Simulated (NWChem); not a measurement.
Molecule: C3H5Br; SMILES C/C=C\Br

```xyz
9

C     -0.8760     2.1946     0.0000
C      0.5484     1.7319     0.0000
C      1.0183     0.4864     0.0000
Br    -0.0692    -1.0931     0.0000
H     -1.5769     1.3567     0.0000
H     -1.0786     2.8170    -0.8813
H     -1.0786     2.8170     0.8813
H      1.3123     2.5113     0.0000
H      2.0729     0.2416     0.0000
```
Atoms are numbered in this order, from 1.

All runs: NWChem. Pople sets run with spherical d functions. STO-3G and 3-21G are far too small for this property and stand as cheap habits. Coordinates come from a B3LYP/6-31G* (spherical d) optimisation. Field at 589 nm.

```json
[
 {"level": "B3LYP/STO-3G", "isotropic polarisability (bohr³)": "?", "anisotropy (bohr³)": "?"},
 {"level": "B3LYP/6-31G*", "isotropic polarisability (bohr³)": "48.9", "anisotropy (bohr³)": "38.6"},
 {"level": "B3LYP/def2-SVP", "isotropic polarisability (bohr³)": "50.0", "anisotropy (bohr³)": "37.5"},
 {"level": "B3LYP/def2-SVPD", "isotropic polarisability (bohr³)": "63.5", "anisotropy (bohr³)": "34.9"},
 {"level": "B3LYP/aug-cc-pVDZ", "isotropic polarisability (bohr³)": "63.7", "anisotropy (bohr³)": "35.4"}
]
```

Task: What belongs in the gaps?

Result: 
- B3LYP/STO-3G, isotropic polarisability (bohr³): 24.1
- B3LYP/STO-3G, anisotropy (bohr³): 28.8
